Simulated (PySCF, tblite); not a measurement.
# C5H6F2GeO: geometry, infrared bands and NMR shifts

What infrared bands and NMR shifts should C5H6F2GeO (`FC(F)OC1=[CH][GeH2][CH]=C1`) show?

Programs: tblite 0.8.0 and PySCF 2.14.0, with density-fitted response routines of our own. Each step states its level of theory. These are calculated values for one molecule in the gas phase, unless marked as measured. Atoms count from 0, in the outputs and in this text.

## (1) Starting geometry

15 atoms, charge 0, multiplicity 1; geometry from: force field or distance geometry start.

Bonds of the start (Å): F0–C1 1.39, C1–F2 1.39, C1–O3 1.41, O3–C4 1.43, C4–C5 1.31, C5–Ge6 1.93, Ge6–C7 1.93, C7–C8 1.32, C8–C4 1.40, C1–H9 1.09, C5–H10 1.08, Ge6–H11 1.51, Ge6–H12 1.52, C7–H13 1.08, C8–H14 1.14.

## (2) Relaxing the molecule with GFN2-xTB

What the job is given:

```
{"job": {"kind": "relax", "xc": "GFN2-xTB", "basis": "xTB"}, "charge": 0, "multiplicity": 1}
F     -3.642000    -1.073300     0.424800
C     -2.561400    -0.197800     0.324500
F     -2.366400     0.342000     1.587900
O     -1.448400    -1.028900     0.070800
C     -0.140000    -0.467200    -0.066800
C      0.899300    -1.205900     0.223700
Ge     2.462300    -0.114900    -0.104600
C      1.287500     1.315400    -0.646100
C      0.062400     0.842000    -0.529800
H     -2.738000     0.547700    -0.454900
H      0.909200    -2.226800     0.585900
H      3.289400     0.195800     1.114800
H      3.193500    -0.747300    -1.278000
H      1.587600     2.292100    -0.989500
H     -0.799500     1.535000    -0.801700
```

Launch:

```
$ OMP_NUM_THREADS=1 python probes_run.py task.json out
```

This one command runs all jobs of the session in turn.

The program printed:

```text
step      E/eV     max force
  0    -792.86086    3.865
  1    -793.20300    1.456
  2    -793.25920    0.644
  3    -793.29090    0.437
  4    -793.30871    0.306
  5    -793.31781    0.269
  6    -793.32928    0.290
  7    -793.33777    0.323
  8    -793.34613    0.231
  9    -793.35101    0.134
 10    -793.35319    0.098
 11    -793.35431    0.081
 12    -793.35514    0.077
 13    -793.35571    0.068
 14    -793.35614    0.050
 15    -793.35652    0.052
 16    -793.35688    0.063
 17    -793.35718    0.048
 18    -793.35743    0.038
 19    -793.35769    0.042
 20    -793.35799    0.056
 21    -793.35831    0.061
 22    -793.35861    0.049
 23    -793.35893    0.054
 24    -793.35931    0.049
 25    -793.35979    0.072
 26    -793.36034    0.078
 27    -793.36085    0.064
 28    -793.36131    0.053
 29    -793.36183    0.058
 30    -793.36249    0.070
 31    -793.36318    0.073
 32    -793.36374    0.057
 33    -793.36416    0.066
 34    -793.36461    0.061
 35    -793.36532    0.081
 36    -793.36633    0.102
 37    -793.36738    0.102
 38    -793.36819    0.070
 39    -793.36880    0.054
 40    -793.36930    0.092
 41    -793.37001    0.139
 42    -793.37093    0.112
 43    -793.37269    0.127
 44    -793.37333    0.079
 45    -793.37468    0.090
 46    -793.37761    0.137
 47    -793.37891    0.114
 48    -793.38042    0.086
 49    -793.38204    0.095
 50    -793.38316    0.104
 51    -793.38414    0.094
 52    -793.38469    0.069
 53    -793.38520    0.059
 54    -793.38571    0.075
 55    -793.38633    0.060
 56    -793.38685    0.058
 57    -793.38723    0.046
 58    -793.38758    0.058
 59    -793.38806    0.074
 60    -793.38880    0.082
 61    -793.38980    0.085
 62    -793.39091    0.086
 63    -793.39206    0.081
 64    -793.39323    0.085
 65    -793.39442    0.098
 66    -793.39550    0.096
 67    -793.39620    0.082
 68    -793.39658    0.113
 69    -793.39728    0.056
 70    -793.39777    0.038
 71    -793.39857    0.043
 72    -793.39938    0.060
 73    -793.40017    0.072
 74    -793.40073    0.065
 75    -793.40143    0.051
 76    -793.40194    0.050
 77    -793.40260    0.074
 78    -793.40312    0.070
 79    -793.40358    0.056
 80    -793.40399    0.047
 81    -793.40459    0.062
 82    -793.40518    0.074
 83    -793.40594    0.069
 84    -793.40677    0.057
 85    -793.40763    0.057
 86    -793.40844    0.053
 87    -793.40917    0.066
 88    -793.40970    0.069
 89    -793.41025    0.048
 90    -793.41077    0.094
 91    -793.41115    0.109
 92    -793.41153    0.072
 93    -793.41184    0.046
 94    -793.41209    0.028
 95    -793.41227    0.028
 96    -793.41239    0.023
 97    -793.41243    0.012
 98    -793.41246    0.012
 99    -793.41247    0.009
```

Step by step: (not every step is listed)

```csv
step,energy from step 0 (eV),largest force (eV/Å)
0,0.0000,3.8653
1,-0.3421,1.4563
2,-0.3983,0.6436
3,-0.4300,0.4374
4,-0.4479,0.3060
5,-0.4570,0.2693
6,-0.4684,0.2899
7,-0.4769,0.3227
8,-0.4853,0.2307
16,-0.4960,0.0628
24,-0.4985,0.0488
32,-0.5029,0.0575
40,-0.5084,0.0921
48,-0.5196,0.0861
56,-0.5260,0.0577
64,-0.5324,0.0845
72,-0.5385,0.0597
80,-0.5431,0.0474
88,-0.5488,0.0689
94,-0.5512,0.0284
95,-0.5514,0.0283
96,-0.5515,0.0234
97,-0.5516,0.0122
98,-0.5516,0.0116
99,-0.5516,0.0095
```

Distances of close pairs at the start and the end, largest changes first:

```csv
bond,before (Å),after (Å),change (Å)
C1–O3,1.412,1.344,-0.068
C4–C8,1.403,1.463,+0.060
C8–H14,1.139,1.081,-0.058
F0–C1,1.394,1.341,-0.053
O3–C4,1.431,1.389,-0.041
C4–C5,1.308,1.339,+0.031
C1–F2,1.388,1.361,-0.026
Ge6–C7,1.929,1.951,+0.023
```

The final coordinates are the input of the step that follows.

## (3) Infrared spectrum with GFN2-xTB

What the job is given:

```
{"job": {"kind": "ir", "xc": "GFN2-xTB", "basis": "xTB"}, "charge": 0, "multiplicity": 1}
F     -3.517400    -1.146805     0.290314
C     -2.497986    -0.281574     0.182439
F     -2.867224     0.809039     0.908652
O     -1.393742    -0.869444     0.674070
C     -0.149132    -0.411052     0.261404
C      0.916454    -1.221095     0.299013
Ge     2.457136    -0.207250    -0.309971
C      1.277485     1.331187    -0.531757
C      0.040962     0.973301    -0.173598
H     -2.425660     0.040475    -0.874540
H      0.832097    -2.242392     0.621075
H      3.540585    -0.026596     0.706405
H      3.069453    -0.727299    -1.574067
H      1.509488     2.331974    -0.852682
H     -0.796929     1.655520    -0.165635
```

The program printed:

```text
mode    cm-1     km/mol
  1      41.4      1.95
  2      69.9      1.59
  3     120.8      0.33
  4     183.5      2.07
  5     251.0     18.71
  6     262.8      0.17
  7     347.9      4.98
  8     425.7      0.85
  9     438.4     45.00
 10     486.9     17.12
 11     504.3     12.51
 12     557.1     38.02
 13     579.8     56.36
 14     596.3     16.03
 15     615.5      4.21
 16     703.2      1.55
 17     735.9     34.72
 18     768.6     23.37
 19     774.7     69.35
 20     816.8    206.21
 21     900.0     52.66
 22     908.2      4.11
 23     969.1    271.93
 24    1063.7     76.35
 25    1075.7    177.76
 26    1114.9     11.89
 27    1155.0    450.86
 28    1216.6    124.17
 29    1277.4     17.66
 30    1296.7     46.89
 31    1316.6     82.80
 32    1554.6     28.59
 33    1614.1     56.00
 34    1995.2    222.19
 35    2047.1    423.07
 36    2849.6     57.68
 37    3072.3     21.78
 38    3100.6     20.89
 39    3126.9     10.48
```

Which atoms move in the most intense modes:

```csv
cm⁻¹,km/mol,atoms
817,206.2,"H12 48 %, H11 47 %"
969,271.9,"C1 63 %, F2 32 %"
1076,177.8,"C1 54 %, F0 30 %"
1155,450.9,"O3 49 %, C1 37 %"
1217,124.2,"C4 35 %, H14 31 %, H10 13 %"
1317,82.8,"H14 30 %, C4 20 %, C8 16 %, C7 11 %"
1995,222.2,"H12 57 %, H11 42 %"
2047,423.1,"H11 57 %, H12 42 %"
```

## (4) Shielding tensors: PBE0/pcSseg-1

Settings changed since step 3:

```diff
@@ -1,2 +1,2 @@
-{"job": {"kind": "ir", "xc": "GFN2-xTB", "basis": "xTB"}, "charge": 0, "multiplicity": 1}
+{"job": {"kind": "nmr", "xc": "PBE0", "basis": "pcSseg-1"}, "charge": 0, "multiplicity": 1}
 F     -3.517400    -1.146805     0.290314
```

With the program's defaults for keys left out, this is: GIAO PBE0/pcSseg-1 NMR shielding, non-relativistic, gas phase.

The program printed:

```text
coarse grid: 63928 points
cycle   1  E = -2544.7982109786  dE =  9.253e-01  |g| = 1.225e+00  |ddm| = 3.798e+00
cycle   2  E = -2544.6527630703  dE =  1.454e-01  |g| = 1.519e+00  |ddm| = 1.424e+00
cycle   3  E = -2544.9754775265  dE = -3.227e-01  |g| = 1.615e-01  |ddm| = 9.010e-01
cycle   4  E = -2544.9787973221  dE = -3.320e-03  |g| = 9.345e-02  |ddm| = 1.779e-01
cycle   5  E = -2544.9805891656  dE = -1.792e-03  |g| = 2.033e-02  |ddm| = 8.625e-02
cycle   6  E = -2544.9806711664  dE = -8.200e-05  |g| = 4.557e-03  |ddm| = 1.701e-02
cycle   7  E = -2544.9806746784  dE = -3.512e-06  |g| = 8.844e-04  |ddm| = 3.910e-03
final grid: 135728 points
cycle   8  E = -2544.9806654144  dE =  1.510e-07  |g| = 1.280e-03  |ddm| = 2.356e-03
cycle   9  E = -2544.9806648054  dE =  6.089e-07  |g| = 2.112e-03  |ddm| = 2.674e-03
cycle  10  E = -2544.9806657709  dE = -9.655e-07  |g| = 1.758e-04  |ddm| = 1.649e-03
cycle  11  E = -2544.9806657787  dE = -7.829e-09  |g| = 3.732e-05  |ddm| = 1.639e-04
cycle  12  E = -2544.9806657791  dE = -3.211e-10  |g| = 7.628e-06  |ddm| = 3.774e-05
converged SCF energy = -2544.9806657791

GIAO shielding tensors (ppm)
atom      isotropic    diamagn.    paramagn.     s11        s22        s33       span
  0 F      275.374     466.572    -191.198    177.491    301.469    347.162    169.671
  1 C       64.015     241.229    -177.214     44.637     70.828     76.582     31.945
  2 F      260.625     473.557    -212.932    173.549    252.895    355.430    181.881
  3 O      151.044     400.024    -248.979    111.318    134.619    207.195     95.877
  4 C       18.687     255.241    -236.554    -85.543     66.539     75.064    160.607
  5 C       78.418     257.173    -178.755     -5.117     72.964    167.407    172.524
  6 Ge    1485.284    2754.247   -1268.963   1391.241   1470.324   1594.287    203.046
  7 C       44.302     258.607    -214.305    -65.464     27.706    170.664    236.128
  8 C       39.405     257.569    -218.164    -77.942     56.742    139.415    217.357
  9 H       25.051      28.844      -3.793     22.424     25.066     27.664      5.241
 10 H       26.115      31.536      -5.421     23.455     27.194     27.695      4.240
 11 H       27.100      28.187      -1.088     20.733     21.140     39.426     18.693
 12 H       27.095      28.269      -1.174     20.767     21.223     39.295     18.528
 13 H       24.917      31.053      -6.136     23.869     24.510     26.371      2.502
 14 H       24.585      32.435      -7.850     21.364     22.145     30.245      8.881
```

It took 78 s on 1 thread of Arm Neoverse N1, shared host; peak memory 1 GiB.

Shifts follow as δ = σ(reference) − σ, with reference shieldings (ppm) from runs at the same level and on the same kind of geometry: 1H TMS 31.72, 13C TMS 186.9, 19F CFCl3 170.9, 17O H2O 336.1, 73Ge GeMe4 1331. The references are single molecules in the gas phase, so shifts against H2O, NH3, PH3, H3PO4 or CFCl3 are not on the usual liquid scales and can be off by tens of ppm. Atoms listed in one row are averaged.

```csv
atoms,environment,σ (ppm),δ (ppm)
C4,alkene carbon bearing oxygen,18.7,168.2
C8,alkene CH,39.4,147.5
C7,alkene CH,44.3,142.6
C1,sp3 CH bonded to 2 F and O,64.0,122.9
C5,β carbon of an enol-ether or enamine type C=C,78.4,108.5
H14,hydrogen on an alkene CH,24.58,7.13
H13,hydrogen on an alkene CH,24.92,6.80
H9,hydrogen on an sp3 CH bonded to 2 F and O,25.05,6.67
H10,hydrogen on a β carbon of an enol-ether or enamine type C=C,26.11,5.60
"H11, H12","hydrogen on a germanium bonded to 2 C, in a 5-membered ring",27.10,4.62
"F0, F2",fluorine of a CF2 group,268.0,-97.1
O3,ether oxygen,151.0,185.0
Ge6,"germanium bonded to 2 C, 2 H, in a 5-membered ring",1485,-154
```

Charges from the same density, by scheme (e):

```csv
atoms,Mulliken,IAO,Hirshfeld,ESP fit
"F0, F2",-0.29,-0.30,-0.11,-0.22
C1,0.68,0.61,0.21,0.51
O3,-0.45,-0.32,-0.11,-0.30
C4,0.18,0.19,0.07,0.30
C5,-0.41,-0.45,-0.17,-0.55
Ge6,0.62,0.65,0.34,0.56
C7,-0.37,-0.38,-0.13,-0.51
C8,-0.11,-0.17,-0.06,-0.02
```

Mayer bond orders: F0–C1 1.02, C1–F2 0.95, C1–O3 1.03, O3–C4 0.91, C4–C5 1.75, C5–Ge6 0.89, Ge6–C7 0.88, C7–C8 1.79, C8–C4 1.05.

Ring of atoms C4, C5, Ge6, C7, C8: NICS(0) -1.6, NICS(1) -2.3, NICS(1)zz 0.8 ppm (means of both faces).

The fields below are evaluated on a grid from the run's orbitals.

Frontier orbitals at PBE0/pcSseg-1, with the share of their density that lies nearest to each atom:

```csv
orbital,energy (eV),lies on
HOMO,-6.94,C5 35 %; C7 20 %; C4 16 %
LUMO,-1.77,"C7 24 %; C5, C8 about 16 % each; C4 13 %"
```

ELF in a plane through or near 10 of the atoms.

Ten even steps from '0' (0.00) to '9' (1.00):
```
0000000000000000000000000000
0000000000000000000000000000
0000000000000000000000000000
0000000038940000000000000000
0000000189981001200000000000
0000000189991069920000000000
0000000049964389920011000000
0000000257338369900133200000
0000001348866245102322000000
0000022121523796024331000000
0000132467123424563946761000
0000133263467835777476872000
0000012225821752785068861000
0000000013589710473036520000
0000000000399940031002100000
0000000000299960000000000000
0000000000078720000000000000
0000000000000000000000000000
0000000000000000000000000000
0000000000000000000000000000
```
The map spans 12.4 Å across and 10.0 Å up, centred on the molecule. Atoms in the plane (x, y in Å): F0 (3.6, -0.9), C1 (2.5, -0.1), C4 (0.2, -0.5), C5 (-0.8, -1.3), Ge6 (-2.5, -0.3), C7 (-1.4, 1.3), C8 (-0.1, 1.0), H10 (-0.7, -2.4), H13 (-1.7, 2.3), H14 (0.7, 1.7).

log10 of the density (e/Å³) in the same plane.

Values, 10 rows by 14 columns:
```
-4.0 -4.0 -4.0 -4.0 -4.0 -4.0 -4.0 -4.0 -4.0 -4.0 -4.0 -4.0 -4.0 -4.0
-4.0 -4.0 -4.0 -4.0 -3.2 -2.7 -3.2 -3.9 -4.0 -4.0 -4.0 -4.0 -4.0 -4.0
-4.0 -4.0 -4.0 -3.0 -1.5 -0.7 -1.6 -2.0 -2.2 -3.3 -4.0 -4.0 -4.0 -4.0
-4.0 -4.0 -3.2 -2.2 -0.9  0.3 -0.3 -0.3 -0.6 -1.9 -1.6 -2.3 -4.0 -4.0
-4.0 -3.3 -2.1 -1.1 -0.4  0.1  0.1  0.2 -0.8 -0.5 -0.3 -1.2 -3.1 -4.0
-4.0 -2.9 -1.5 -0.4  2.8 -0.1 -0.3  0.4 -0.1  0.3  0.2  0.0 -1.6 -4.0
-4.0 -3.1 -1.9 -1.0 -0.5 -0.2  1.1 -0.3  0.0 -0.2  0.0  0.5 -1.5 -4.0
-4.0 -4.0 -2.9 -2.3 -1.9 -1.0  0.0 -1.0 -1.6 -1.7 -1.8 -1.7 -3.0 -4.0
-4.0 -4.0 -4.0 -3.7 -3.2 -2.3 -1.6 -2.1 -3.3 -4.0 -4.0 -4.0 -4.0 -4.0
-4.0 -4.0 -4.0 -4.0 -4.0 -4.0 -3.6 -3.9 -4.0 -4.0 -4.0 -4.0 -4.0 -4.0
```
The map spans 12.4 Å across and 10.0 Å up, centred on the molecule. Atoms in the plane (x, y in Å): F0 (3.6, -0.9), C1 (2.5, -0.1), C4 (0.2, -0.5), C5 (-0.8, -1.3), Ge6 (-2.5, -0.3), C7 (-1.4, 1.3), C8 (-0.1, 1.0), H10 (-0.7, -2.4), H13 (-1.7, 2.3), H14 (0.7, 1.7).

On the surface of density 0.002 e/bohr³ the electrostatic potential runs from -0.92 V near O3 to 1.42 V near H9.

## (5) Summary of results

| quantity | value |
| --- | --- |
| strongest single infrared mode (GFN2-xTB) | 1155 cm⁻¹, 451 km/mol |
| zero-point energy (GFN2-xTB) | 58.5 kcal/mol |
| 13C shifts against TMS (PBE0/pcSseg-1) | 168.2, 147.5, 142.6, 122.9, 108.5 ppm |
| 1H shifts against TMS (PBE0/pcSseg-1, means over atoms taken as alike) | 7.13, 6.80, 6.67, 5.60, 4.62 ppm |
| 19F shifts against CFCl3 (PBE0/pcSseg-1, means over atoms taken as alike) | -97.1 ppm |
| 17O shifts against H2O (PBE0/pcSseg-1) | 185.0 ppm |
| 73Ge shifts against GeMe4 (PBE0/pcSseg-1) | -154 ppm |
| surface potential, least and greatest | -0.92 V and 1.42 V |

**Reading.** Relaxing lowered the energy by 0.552 eV in 99 steps; the close pair that moved most is C1–O3, from 1.412 to 1.344 Å. No mode is imaginary among the 39: a minimum at this level. The strongest single mode, at 1155 cm⁻¹, moves mainly O3 and C1. GFN2-xTB is a fitted tight-binding method: band positions and strengths are rough. Its intensities can rank the bands wrongly. At PBE0/pcSseg-1: Shielding is most anisotropic at C7 (span 236 ppm, paramagnetic term -214 ppm). By nearest atom (PBE0/pcSseg-1), the HOMO sits on C5 35 %; C7 20 % and the LUMO on C7 24 %; C5, C8 about 16 % each. Spin-orbit coupling is left out, which matters for shieldings and couplings at and beside the heavy atoms.
